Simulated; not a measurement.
# BaTa2: a trial structure relaxed

Where does this trial cell of BaTa2 go when cell and atoms are let free?

Method: DFT PBE, scalar-relativistic, plane waves, PAW.

**1. The structure to begin with**

The structure is tetragonal, space group P4/mmm (No. 123). The conventional cell has a = 4.687 Å, b = 4.687 Å, c = 3.728 Å, α = 90.00°, β = 90.00°, γ = 90.00°. Ba (site symmetry 4/mmm) is surrounded by 4 Ta at 2.34 Å. Ta (site symmetry mmm) has 2 Ba at 2.34 Å as nearest neighbours.

Structure file:

```cif
data_structure
_symmetry_space_group_name_H-M 'P4/mmm'
_symmetry_Int_Tables_number 123
_cell_length_a 4.6870
_cell_length_b 4.6870
_cell_length_c 3.7283
_cell_angle_alpha 90.000
_cell_angle_beta 90.000
_cell_angle_gamma 90.000
_cell_volume 81.90
loop_
_atom_site_label
_atom_site_type_symbol
_atom_site_symmetry_multiplicity
_atom_site_Wyckoff_symbol
_atom_site_fract_x
_atom_site_fract_y
_atom_site_fract_z
_atom_site_occupancy
Ba1 Ba 1 b 0.00000 0.00000 0.50000 1
Ta1 Ta 2 e 0.50000 0.00000 0.50000 1
```

A structure generator made this guess: random cell by space group and Wyckoff sites (P4/mmm, No. 123). The dimensions are guesses.

**2. The guess as it stands, on a coarse mesh**

Contents of input.yaml:

```yaml
crystal:
  lattice:
    - [4.6869942, 0.0, 0.0]
    - [0.0, 4.6869942, 0.0]
    - [0.0, 0.0, 3.72833671]
  atoms:
    - { symbol: Ba, position: [0.0, 0.0, 0.5] }
    - { symbol: Ta, position: [0.5, 0.0, 0.5] }
    - { symbol: Ta, position: [0.0, 0.5, 0.5] }
basis:
  ecutwfc: 420
kpoints:
  mp_grid: { grid: [4, 4, 6] }
hamiltonian:
  xc: pbe
scf:
  occupations: { method: gaussian, width: 0.1 }
  lower_state_search: "off"
output:
  forces: true
  stress: true
  eigenvalues: true
```

On the command line:

```bash
$ dft run input.yaml --threads 1 --pin off --max-ram 2560MiB --backend cpu --events-out ev --progress --plain --runs-dir out
```

Output (excerpt; [...] marks lines left out):

```text
Warning: RAYON_NUM_THREADS=1 ignored (pool sized by the plan → 1); use --threads N
[...]
Pseudopotentials: kind: paw
Pseudopotential: Ba, paw, valence charge 10, recommended cutoff 420 eV (normal), Ba.paw
Pseudopotential: Ta, paw, valence charge 13, recommended cutoff 420 eV (normal), Ta.paw
Functional definition: PBE
[...]
Crystal: 3 atoms, lattice volume = 81.904 Å³
Basis set: ecut = 420 eV, 1597 PW (Γ), exchange–correlation on 64×64×50 points (8 copies of the dense FFT grid, shifted against one another)
Bands: 22, of which v1, the nominal top of the filled ones, is band 18 counted from 1 (17 counted from 0)
Symmetry: 16 space group operations
Space group: P4/mmm (ITA 123), of the structure as read, at distance tolerance 4.3e-5 Å
k-points: 24 of 96
[...]
SCF iter   1: F=—  HF=-25802.107544 eV  |F-HF|=—  |Δ(HF+E_count)|=         —  Δρ=5.12e-2  dr2=3.11e0  ethr=1.77e-3  ⟨swp⟩=6.3  Hψ=3054  notcnv=0
[...]
SCF iter   8: F=-25801.272728 eV  HF=-25801.272728 eV  |F-HF|=2.65e-9  |Δ(HF+E_count)|=   3.97e-9  Δρ=3.30e-6  dr2=7.48e-9  ethr=2.78e-10  ⟨swp⟩=7.2  Hψ=2945  notcnv=0
[...]
SCF converged after 8 iterations
Free energy (F): -25801.272728 eV
[...]
E sigma→0 (E₀):  -25801.264747 eV
Entropy (-TS):   -0.015963 eV (-5.321 meV/atom)
Fermi energy:    12.019423 eV
[...]
--- Forces (eV/Å), atoms counted from 1 ---
  atom   1  Ba    -0.00000000     0.00000000     0.00000000
  atom   2  Ta     0.00000000     0.00000000     0.00000000
  atom   3  Ta     0.00000000    -0.00000000     0.00000000
[...]
--- Stress (GPa, compression-positive) ---
       38.184383       0.000000       0.000000
        0.000000      38.184383       0.000000
        0.000000       0.000000     -11.653010
  P = ⅓ Tr σ = 21.5719 GPa (215.719 kbar)
--- Band table (eV; the first three rows and the last of 24) ---
  k-point 0: bands = ["-55.9132", "-55.8922", "-23.1890", "-23.1890", "-22.4489", "-22.4034", "-22.3668", "-22.3668", "-15.9646", "-0.3108", "-0.3108", "-0.0676", "7.6905", "7.8638", "9.7331", "10.0378", "10.5991", "10.5991", "11.4509", "13.2728", "14.1821", "14.1821"]
[...]
```

Run time: 6.3 s. Hardware: 1 thread of Arm Neoverse N1, shared host; peak memory 0.34 GiB.

From the probe: pressure 21.6 GPa, largest force 0.00 eV/Å, gap on this mesh none (metal). A cheap, loose relaxation comes first.

**3. Rough relaxation on the coarse mesh**

input.yaml: that of step 2 with these lines changed.

```diff
@@ -22 +22,6 @@
   eigenvalues: true
+relax:
+  adjacent_minimum: "off"
+  f_tol: 0.04
+  max_steps: 70
+  cell: { stress_tol: 0.4 }
```

On the command line:

```bash
$ dft run input.yaml --threads 1 --pin off --max-ram 2560MiB --backend cpu --events-out ev --progress --plain --runs-dir out
```

Output:

```text
Warning: RAYON_NUM_THREADS=1 ignored (pool sized by the plan → 1); use --threads N
Engine: dft, aarch64-unknown-linux-gnu
Pseudopotentials: kind: paw
Pseudopotential: Ba, paw, valence charge 10, recommended cutoff 420 eV (normal), Ba.paw
Pseudopotential: Ta, paw, valence charge 13, recommended cutoff 420 eV (normal), Ta.paw
Functional definition: PBE
  parameter kappa = 0.804
  parameter beta = 0.06672455060314922
  exchange = pbe_x(kappa = kappa, mu = beta*pi^2/3)
  correlation = pbe_c(beta = beta)
Crystal: 3 atoms, lattice volume = 81.904 Å³
Basis set: ecut = 420 eV, 1597 PW (Γ), exchange–correlation on 64×64×50 points (8 copies of the dense FFT grid, shifted against one another)
Bands: 22, of which v1, the nominal top of the filled ones, is band 18 counted from 1 (17 counted from 0)
Symmetry: 16 space group operations
Space group: P4/mmm (ITA 123), of the structure as read, at distance tolerance 4.3e-5 Å
k-points: 24 of 96
Non-local potential: Ba, projectors of the file, l = 0: 3, l = 1: 2, l = 2: 2, l = 3: 2
Non-local potential: Ta, projectors of the file, l = 0: 3, l = 1: 2, l = 2: 2, l = 3: 1
PAW form: soft (Blöchl's): semilocal exchange-correlation on the pseudo side does not see the compensation charge
PAW one-centre angular grid: Ba, 194 points (default); XC on 64 Gauss nodes
PAW one-centre angular grid: Ta, 590 points (default); XC on 64 Gauss nodes
Initial density: superposition of atomic densities (neutral atoms: chi_scale 0, normalization atom), corrected by the library's trained network
Initial wavefunctions: pseudopotential atomic-orbital guess
Functional: x = pbe(κ = 0.804, μ = 0.2195149727645171), c = pbe(β = 0.06672455060314922)
SCF iter   1: F=—  HF=-25802.107544 eV  |F-HF|=—  |Δ(HF+E_count)|=         —  Δρ=5.12e-2  dr2=3.11e0  ethr=1.77e-3  ⟨swp⟩=6.3  Hψ=3054  notcnv=0
preconditioner: auto → LDOS  [metal: Δε(μ)=0.038 eV  Ē_g=7.239 eV  σ=0.100 eV  W_gap=0.21  n_scr=18 (ndim 8)  ℏωp=17.4 eV  f_vac=0.029  D(μ)=2.59/eV (n_scr^D=18)  β→1.0]
SCF iter   2: F=—  HF=-25801.356456 eV  |F-HF|=—  |Δ(HF+E_count)|=   7.51e-1  Δρ=1.84e-2  dr2=2.90e-1  ethr=1.77e-3  ⟨swp⟩=4.5  Hψ=1516  notcnv=0
SCF iter   3: F=—  HF=-25801.276293 eV  |F-HF|=—  |Δ(HF+E_count)|=   8.02e-2  Δρ=4.43e-3  dr2=2.68e-2  ethr=8.07e-4  ⟨swp⟩=3.2  Hψ=1028  notcnv=0
SCF iter   4: F=—  HF=-25801.272704 eV  |F-HF|=—  |Δ(HF+E_count)|=   3.59e-3  Δρ=1.10e-3  dr2=1.26e-3  ethr=7.43e-5  ⟨swp⟩=2.5  Hψ=1038  notcnv=0
SCF iter   5: F=—  HF=-25801.272719 eV  |F-HF|=—  |Δ(HF+E_count)|=   1.49e-5  Δρ=2.76e-4  dr2=1.00e-4  ethr=3.51e-6  ⟨swp⟩=2.6  Hψ=950  notcnv=0
SCF iter   6: F=—  HF=-25801.272709 eV  |F-HF|=—  |Δ(HF+E_count)|=   1.05e-5  Δρ=6.45e-5  dr2=4.02e-6  ethr=2.79e-7  ⟨swp⟩=2.6  Hψ=966  notcnv=0
SCF iter   7: F=—  HF=-25801.272728 eV  |F-HF|=—  |Δ(HF+E_count)|=   1.93e-5  Δρ=1.65e-5  dr2=2.46e-7  ethr=1.12e-8  ⟨swp⟩=2.0  Hψ=956  notcnv=0
SCF iter   8: F=-25801.272728 eV  HF=-25801.272728 eV  |F-HF|=2.65e-9  |Δ(HF+E_count)|=   3.97e-9  Δρ=3.30e-6  dr2=7.48e-9  ethr=2.78e-10  ⟨swp⟩=7.2  Hψ=2945  notcnv=0
SCF 1 converged in 8 iterations: F = -25801.272728 eV  dr2 = 7.48e-9
relax step   1: F+E_penalty+E_count = -25801.27272796 eV  Δ(F+E_penalty+E_count) = +0.000e0 eV  max|allowed force component| = 1.420e-29 eV/Å  Δτ_max = 0.0000 Å  P = +21.572 GPa  Ω = 81.904 Å³  (8 SCF iters, dr2 threshold 1.00e-7 eV, accepted)
Crystal: 3 atoms, lattice volume = 88.134 Å³
Basis set: ecut = 420 eV, 1729 PW (Γ), exchange–correlation on 64×64×50 points (8 copies of the dense FFT grid, shifted against one another)
Initial density: handed on by an earlier stage of this run
Initial wavefunctions: those handed on with the density
iter 1 solved again at ethr=8.99e-4 eV; its pass at ethr=3.10e-3 eV (dr2=3.24e-1 eV) is discarded
SCF iter   1: F=—  HF=-25802.803141 eV  |F-HF|=—  |Δ(HF+E_count)|=         —  Δρ=1.42e-2  dr2=3.26e-1  ethr=8.99e-4  ⟨swp⟩=2.0  Hψ=3988  notcnv=0
preconditioner: auto → Kerker (q_TF=auto, 2.350 Å⁻¹)  [metal: Δε(μ)=0.045 eV  Ē_g=6.374 eV  σ=0.100 eV  W_gap=0.25  n_scr=18 (ndim 8)  ℏωp=16.8 eV  f_vac=0.008  D(μ)=5.16/eV (n_scr^D=46)]
SCF iter   2: F=—  HF=-25802.731554 eV  |F-HF|=—  |Δ(HF+E_count)|=   7.16e-2  Δρ=7.44e-3  dr2=1.02e-1  ethr=8.99e-4  ⟨swp⟩=2.2  Hψ=898  notcnv=0
SCF iter   3: F=—  HF=-25802.698825 eV  |F-HF|=—  |Δ(HF+E_count)|=   3.27e-2  Δρ=1.70e-3  dr2=5.85e-3  ethr=2.83e-4  ⟨swp⟩=2.0  Hψ=860  notcnv=0
SCF iter   4: F=—  HF=-25802.697622 eV  |F-HF|=—  |Δ(HF+E_count)|=   1.20e-3  Δρ=5.52e-4  dr2=3.68e-4  ethr=1.62e-5  ⟨swp⟩=2.2  Hψ=1049  notcnv=0
SCF iter   5: F=—  HF=-25802.697699 eV  |F-HF|=—  |Δ(HF+E_count)|=   7.74e-5  Δρ=1.90e-4  dr2=7.03e-5  ethr=1.02e-6  ⟨swp⟩=2.1  Hψ=838  notcnv=0
SCF iter   6: F=—  HF=-25802.697636 eV  |F-HF|=—  |Δ(HF+E_count)|=   6.32e-5  Δρ=6.95e-5  dr2=6.82e-6  ethr=1.95e-7  ⟨swp⟩=2.0  Hψ=830  notcnv=0
SCF iter   7: F=—  HF=-25802.697639 eV  |F-HF|=—  |Δ(HF+E_count)|=   3.55e-6  Δρ=1.74e-5  dr2=5.11e-7  ethr=1.89e-8  ⟨swp⟩=2.1  Hψ=924  notcnv=0
SCF iter   8: F=-25802.697640 eV  HF=-25802.697640 eV  |F-HF|=1.92e-9  |Δ(HF+E_count)|=   1.21e-7  Δρ=5.24e-6  dr2=3.73e-8  ethr=8.33e-10  ⟨swp⟩=7.9  Hψ=2954  notcnv=0
the search or the solves at the SCF's close seem to have found levels that the self-consistency loop had missed (the run counts 1). By its estimate they hold under 1e-12 electrons; where the run keeps them, the occupations were computed again with them
SCF 2 converged in 8 iterations: F = -25802.697640 eV  dr2 = 3.73e-8
relax step   2: F+E_penalty+E_count = -25802.69763958 eV  Δ(F+E_penalty+E_count) = -1.425e0 eV  max|allowed force component| = 1.972e-30 eV/Å  Δτ_max = 0.0000 Å  P = +6.638 GPa  Ω = 88.134 Å³  energy of the carried Pulay correction = -1.349e-3 eV  (8 SCF iters, dr2 threshold 3.00e-7 eV, accepted)
Crystal: 3 atoms, lattice volume = 87.699 Å³
Basis set: ecut = 420 eV, 1719 PW (Γ), exchange–correlation on 64×64×50 points (8 copies of the dense FFT grid, shifted against one another)
iter 1 solved again at ethr=2.84e-4 eV; its pass at ethr=3.10e-3 eV (dr2=1.02e-1 eV) is discarded
SCF iter   1: F=—  HF=-25803.456235 eV  |F-HF|=—  |Δ(HF+E_count)|=         —  Δρ=8.05e-3  dr2=1.04e-1  ethr=2.84e-4  ⟨swp⟩=2.1  Hψ=4251  notcnv=0
preconditioner: auto → Kerker (q_TF=auto, 2.352 Å⁻¹)  [metal: Δε(μ)=0.067 eV  Ē_g=6.300 eV  σ=0.100 eV  W_gap=0.36  n_scr=18 (ndim 8)  ℏωp=16.8 eV  f_vac=0.002  D(μ)=4.65/eV (n_scr^D=46)]
SCF iter   2: F=—  HF=-25803.433752 eV  |F-HF|=—  |Δ(HF+E_count)|=   2.25e-2  Δρ=5.09e-3  dr2=4.86e-2  ethr=2.84e-4  ⟨swp⟩=1.4  Hψ=562  notcnv=0
SCF iter   3: F=—  HF=-25803.422001 eV  |F-HF|=—  |Δ(HF+E_count)|=   1.18e-2  Δρ=1.82e-3  dr2=3.44e-3  ethr=1.35e-4  ⟨swp⟩=2.5  Hψ=940  notcnv=0
SCF iter   4: F=—  HF=-25803.421089 eV  |F-HF|=—  |Δ(HF+E_count)|=   9.12e-4  Δρ=4.27e-4  dr2=3.64e-4  ethr=9.56e-6  ⟨swp⟩=2.5  Hψ=1085  notcnv=0
SCF iter   5: F=—  HF=-25803.421056 eV  |F-HF|=—  |Δ(HF+E_count)|=   3.25e-5  Δρ=2.33e-4  dr2=1.28e-4  ethr=1.01e-6  ⟨swp⟩=2.0  Hψ=808  notcnv=0
SCF iter   6: F=—  HF=-25803.420893 eV  |F-HF|=—  |Δ(HF+E_count)|=   1.64e-4  Δρ=9.73e-5  dr2=1.78e-5  ethr=3.55e-7  ⟨swp⟩=2.2  Hψ=802  notcnv=0
SCF iter   7: F=-25803.420889 eV  HF=-25803.420889 eV  |F-HF|=1.57e-8  |Δ(HF+E_count)|=   3.51e-6  Δρ=8.96e-6  dr2=7.12e-8  ethr=8.33e-10  ⟨swp⟩=8.4  Hψ=4045  notcnv=0
SCF 3 converged in 7 iterations: F = -25803.420889 eV  dr2 = 7.12e-8
relax step   3: F+E_penalty+E_count = -25803.42088934 eV  Δ(F+E_penalty+E_count) = -7.232e-1 eV  max|allowed force component| = 4.273e-30 eV/Å  Δτ_max = 0.0000 Å  P = +3.250 GPa  Ω = 87.699 Å³  energy of the carried Pulay correction = -1.312e-3 eV  (7 SCF iters, dr2 threshold 3.00e-7 eV, accepted)
[... 13 lines left out ...]
relax step   4: F+E_penalty+E_count = -25804.12211226 eV  Δ(F+E_penalty+E_count) = -7.012e-1 eV  max|allowed force component| = 1.183e-29 eV/Å  Δτ_max = 0.0000 Å  P = +1.881 GPa  Ω = 86.520 Å³  energy of the carried Pulay correction = -1.121e-3 eV  (7 SCF iters, dr2 threshold 3.00e-7 eV, accepted)
[... 12 lines left out ...]
relax step   5: F+E_penalty+E_count = -25804.83770148 eV  Δ(F+E_penalty+E_count) = -7.156e-1 eV  max|allowed force component| = 1.131e-29 eV/Å  Δτ_max = 0.0000 Å  P = +1.618 GPa  Ω = 85.053 Å³  energy of the carried Pulay correction = -8.663e-4 eV  (7 SCF iters, dr2 threshold 3.00e-7 eV, accepted)
[... 13 lines left out ...]
relax step   6: F+E_penalty+E_count = -25805.37016470 eV  Δ(F+E_penalty+E_count) = -5.325e-1 eV  max|allowed force component| = 0.000e0 eV/Å  Δτ_max = 0.0000 Å  P = +3.320 GPa  Ω = 83.292 Å³  energy of the carried Pulay correction = -5.411e-4 eV  (8 SCF iters, dr2 threshold 3.00e-7 eV, accepted)
[... 13 lines left out ...]
relax step   7: F+E_penalty+E_count = -25805.73774796 eV  Δ(F+E_penalty+E_count) = -3.676e-1 eV  max|allowed force component| = 3.379e-29 eV/Å  Δτ_max = 0.0000 Å  P = +3.050 GPa  Ω = 85.996 Å³  energy of the carried Pulay correction = -1.171e-3 eV  (7 SCF iters, dr2 threshold 3.00e-7 eV, accepted)
[... 12 lines left out ...]
relax step   8: F+E_penalty+E_count = -25805.79137658 eV  Δ(F+E_penalty+E_count) = -5.363e-2 eV  max|allowed force component| = 1.236e-29 eV/Å  Δτ_max = 0.0000 Å  P = -1.183 GPa  Ω = 93.839 Å³  energy of the carried Pulay correction = -2.755e-3 eV  (6 SCF iters, dr2 threshold 3.00e-7 eV, accepted)
[... 10 lines left out ...]
relax step   9: F+E_penalty+E_count = -25805.80071707 eV  Δ(F+E_penalty+E_count) = -9.340e-3 eV  max|allowed force component| = 1.026e-29 eV/Å  Δτ_max = 0.0000 Å  P = +0.022 GPa  Ω = 91.569 Å³  energy of the carried Pulay correction = -2.314e-3 eV  (5 SCF iters, dr2 threshold 3.00e-7 eV, accepted)
Basis set: ecut = 420 eV, 1821 PW (Γ), exchange–correlation on 80×80×40 points (8 copies of the dense FFT grid, shifted against one another)
Initial wavefunctions: pseudopotential atomic-orbital guess (no wavefunctions were taken with the density)
iter 1 solved again at ethr=2.47e-7 eV; its pass at ethr=3.10e-3 eV (dr2=8.91e-5 eV) is discarded
SCF iter   1: F=—  HF=-25805.825040 eV  |F-HF|=—  |Δ(HF+E_count)|=         —  Δρ=8.75e-4  dr2=6.70e-5  ethr=2.47e-7  ⟨swp⟩=3.5  Hψ=4507  notcnv=0
preconditioner: auto → LDOS  [metal: Δε(μ)=0.060 eV  Ē_g=6.345 eV  σ=0.100 eV  W_gap=0.32  n_scr=14 (ndim 8)  ℏωp=16.5 eV  f_vac=0.022  D(μ)=4.25/eV (n_scr^D=38)  β→1.0]
SCF iter   2: F=—  HF=-25805.828360 eV  |F-HF|=—  |Δ(HF+E_count)|=   3.32e-3  Δρ=5.42e-5  dr2=3.06e-6  ethr=1.86e-7  ⟨swp⟩=2.0  Hψ=779  notcnv=0
SCF iter   3: F=—  HF=-25805.828364 eV  |F-HF|=—  |Δ(HF+E_count)|=   3.23e-6  Δρ=1.66e-5  dr2=1.59e-7  ethr=8.49e-9  ⟨swp⟩=2.0  Hψ=961  notcnv=0
SCF iter   4: F=—  HF=-25805.828364 eV  |F-HF|=—  |Δ(HF+E_count)|=   4.05e-8  Δρ=4.49e-6  dr2=2.54e-8  ethr=4.42e-10  ⟨swp⟩=2.1  Hψ=950  notcnv=0
SCF iter   5: F=—  HF=-25805.828364 eV  |F-HF|=—  |Δ(HF+E_count)|=   2.56e-9  Δρ=1.72e-6  dr2=2.02e-9  ethr=7.07e-11  ⟨swp⟩=2.5  Hψ=923  notcnv=0
SCF iter   6: F=-25805.828364 eV  HF=-25805.828364 eV  |F-HF|=3.27e-11  |Δ(HF+E_count)|=   2.19e-9  Δρ=3.09e-7  dr2=8.50e-11  ethr=5.33e-12  ⟨swp⟩=5.5  Hψ=2130  notcnv=0
SCF 10 converged in 6 iterations: F = -25805.828364 eV  dr2 = 8.50e-11
relax step  10: F+E_penalty+E_count = -25805.82836377 eV  Δ(F+E_penalty+E_count) = -2.765e-2 eV  max|allowed force component| = 1.341e-29 eV/Å  Δτ_max = 0.0000 Å  P = +0.338 GPa  Ω = 91.569 Å³  stress off target by 3.68e-1 GPa  SCF on the basis re-selected at this cell (its energy is not comparable with the rows above)  (6 SCF iters)
basis re-selected at this cell: Δ(F+E_penalty+E_count) = -2.765e-2 eV, ΔP = +0.316 GPa vs the last step (what re-selecting the basis moved, of the pressure what is left beyond the Pulay correction that the steps carried, after the strain that the cell walked since its last selection, with what the two solves' SCF thresholds leave and, on support functions, any second-order correction that the steps lacked; it is no measure of the basis error at this ecutwfc). The dense FFT grid was sized anew with the basis: this SCF ran on 40×40×20 points, the steps before it on 32×32×25, so part of this shift can come from that change (see relax.cell in the input reference). This SCF's stress stands 3.68e-1 GPa from its target on what of the cell is left free (relax.cell.stress_tol is 4.00e-1 GPa) and its largest allowed force component is 1.34e-29 eV/Å (relax.f_tol is 4.00e-2 eV/Å): within both
SCF converged after 6 iterations
Free energy (F): -25805.828364 eV
Harris-Foulkes:  -25805.828364 eV  (|F-HF|=3.27e-11)
Internal energy: -25805.807146 eV  (E = F + TS)
E sigma→0 (E₀):  -25805.817755 eV
Entropy (-TS):   -0.021218 eV (-7.073 meV/atom)
Fermi energy:    10.676313 eV
--- Per-component energies (eV) ---
  E_band       = -455.593611
  E_kinetic    = 900.511734
  E_local      = -2398.865859  (includes V_loc(G=0)·N_el)
  E_nonlocal   = 89.919109
  E_hartree    = 876.517206
  E_xc         = -601.544038
  E_vxc        = -539.782485  (∫ρ·V_xc dr)
  E_paw        = -22019.114721  (= ΣΔE_a)
  E_vpaw       = -260.411167  (= ΣTr[D̂ρ^β])
  E_aug_tail   = 0.000299  (compensation charges beyond the density's cutoff)
  E_ewald      = -2653.230877
  E_smearing   = -0.021218  (= −TS)
  E_closure    = -0.000000  (closes the sum)
  Σ components = -25805.828364   (vs F -25805.828364, Δ=0.00e0)
--- Forces (eV/Å), atoms counted from 1 ---
  atom   1  Ba     0.00000000    -0.00000000     0.00000000
  atom   2  Ta     0.00000000     0.00000000     0.00000000
  atom   3  Ta     0.00000000    -0.00000000     0.00000000
  max |Σ_I F_I| component: 1.81e-29 eV/Å
--- Stress (GPa, compression-positive) ---
        0.367697      -0.000000       0.000000
       -0.000000       0.367697       0.000000
        0.000000       0.000000       0.279831
  P = ⅓ Tr σ = 0.3384 GPa (3.384 kbar)
--- Band table (eV; the first three rows and the last of 24) ---
  k-point 0: bands = ["-57.5232", "-57.5226", "-24.1905", "-24.1905", "-24.1417", "-24.1417", "-23.2431", "-23.2414", "-17.6274", "-2.8376", "-2.8376", "1.5729", "5.8196", "6.9285", "8.1773", "8.7616", "8.9392", "9.8898", "12.0816", "12.1976", "12.5636", "12.5636"]
  k-point 1: bands = ["-57.5051", "-57.5045", "-24.1609", "-24.1609", "-24.1140", "-24.1140", "-23.5135", "-23.5110", "-17.2887", "-2.5489", "-2.5489", "-0.7643", "6.6926", "7.9476", "8.5318", "9.6196", "9.7669", "10.2687", "10.9121", "10.9121", "12.2409", "12.2409"]
  k-point 2: bands = ["-57.4687", "-57.4681", "-24.1012", "-24.1012", "-24.0580", "-24.0580", "-24.0259", "-24.0220", "-16.4792", "-4.1226", "-1.8815", "-1.8815", "8.4942", "8.5118", "8.5118", "9.2744", "9.4091", "10.4593", "10.4593", "10.9962", "12.0287", "12.4015"]
  k-point 23: bands = ["-57.4502", "-57.4502", "-24.2672", "-24.2672", "-24.1000", "-24.0529", "-24.0394", "-24.0235", "-15.8741", "-5.6250", "-1.8981", "-1.8981", "8.8354", "8.8995", "9.2600", "9.8632", "9.8632", "10.1534", "11.2137", "11.2137", "12.8828", "12.8828"]
--- Relaxed structure (9 steps of the walk, 9 accepted, 1 SCFs on fresh bases) ---
  F+E_penalty+E_count = -25805.82836377 eV   max|allowed force component| = 1.341e-29 eV/Å   (the final SCF, on the basis selected at the relaxed cell)
  cell:  # Å, volume = 91.5693 Å³
    - [5.753990093736429, -3.7414454741038e-33, 0.0]
    - [-3.7414454741038e-33, 5.753990093736429, 0.0]
    - [0.0, 0.0, 2.7657424523994125]
  atoms:
    - { symbol: Ba, position: [1.0078247904556118e-35, 1.8206845602652677e-36, 0.5] }
    - { symbol: Ta, position: [0.5, -3.982769518477857e-36, 0.5] }
    - { symbol: Ta, position: [-2.2727187510827696e-35, 0.5, 0.5] }
```

Run time: 68 s. Hardware: 1 thread of Arm Neoverse N1, shared host; peak memory 0.37 GiB.

Step by step:

```
step  E - E(step 1) (eV/cell)  largest force component (eV/Å)  pressure (GPa)  volume (Å³)
   1                   0.0000                          0.0000           21.57        81.90
   2                  -1.4249                          0.0000            6.64        88.13
   3                  -2.1482                          0.0000            3.25        87.70
   4                  -2.8494                          0.0000            1.88        86.52
   5                  -3.5650                          0.0000            1.62        85.05
   6                  -4.0974                          0.0000            3.32        83.29
   7                  -4.4650                          0.0000            3.05        86.00
   8                  -4.5186                          0.0000           -1.18        93.84
   9                  -4.5280                          0.0000            0.02        91.57
  10                  -4.5556                          0.0000            0.34        91.57
```

Step 1 is the start. Step 10 repeats the geometry before it on a plane-wave basis chosen anew for that cell, so its energy need not be comparable with the rows above.

|  | before | after | change |
| --- | --- | --- | --- |
| a (Å) | 4.687 | 5.754 | +22.8 % |
| b (Å) | 4.687 | 5.754 | +22.8 % |
| c (Å) | 3.728 | 2.766 | -25.8 % |
| volume (Å³/atom) | 27.30 | 30.52 | +11.8 % |
| shortest distance (Å) | 2.343 | 2.766 | +18.0 % |
| space group (0.01 Å) | P4/mmm | P4/mmm | same |

Forces and stress were held to the start's 16 operations: a distortion of lower symmetry was not tested.

(Part 1 of 2 ends here.)
